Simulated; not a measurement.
# Ba2NF: the cost of one run

Method: DFT PBEsol, scalar-relativistic, plane waves, PAW.

### Step 1. The system as given

The structure is tetragonal, space group P4/mmm (No. 123). Conventional cell: a = 4.108 Å, b = 4.108 Å, c = 5.599 Å, α = 90.00°, β = 90.00°, γ = 90.00°. Ba (site symmetry 4/mmm) is surrounded by 2 N at 2.80 Å and 4 F at 2.90 Å. Around Ba (site symmetry 4/mmm) lie 2 F at 2.80 Å and 4 N at 2.90 Å. N (site symmetry 4/mmm) has 6 Ba at 2.80 to 2.90 Å as nearest neighbours. F (site symmetry 4/mmm) has 6 Ba at 2.80 to 2.90 Å as nearest neighbours.

Structure file:

```xyz
4
Lattice="4.1082 0.0000 0.0000 0.0000 4.1082 0.0000 0.0000 0.0000 5.5988" Properties=species:S:1:pos:R:3 pbc="T T T"
Ba    0.0000    0.0000    0.0000
Ba    2.0541    2.0541    2.7994
N     0.0000    0.0000    2.7994
F     2.0541    2.0541    0.0000
```

The structure comes from the Materials Project (structure only).

### Step 2. Functional and cell changed: PBE

What differs from the listed cell: strain xx, yy, zz, yz, xz, xy = -3.9, -3.9, -3.9, +0.0, +0.0, +0.0 %.

input.yaml reads:

```yaml
crystal:
  lattice:
    - [3.948017438, 0.0, 0.0]
    - [0.0, 3.948017438, 0.0]
    - [0.0, 0.0, 5.3804614646]
  atoms:
    - { symbol: Ba, position: [0.0, 0.0, 0.0] }
    - { symbol: Ba, position: [0.5, 0.5, 0.5] }
    - { symbol: "N", position: [0.0, 0.0, 0.5] }
    - { symbol: F, position: [0.5, 0.5, 0.0] }
basis:
  ecutwfc: 420
kpoints:
  mp_grid: { grid: [10, 10, 8] }
hamiltonian:
  xc: pbe
scf:
  occupations: { method: gaussian, width: 0.1 }
output:
  forces: true
  stress: true
  eigenvalues: true
```

Q: Estimate wall time and peak memory on 1 thread of an Arm CPU, shared host.

About 10 s, with a peak of 0.42 GiB.
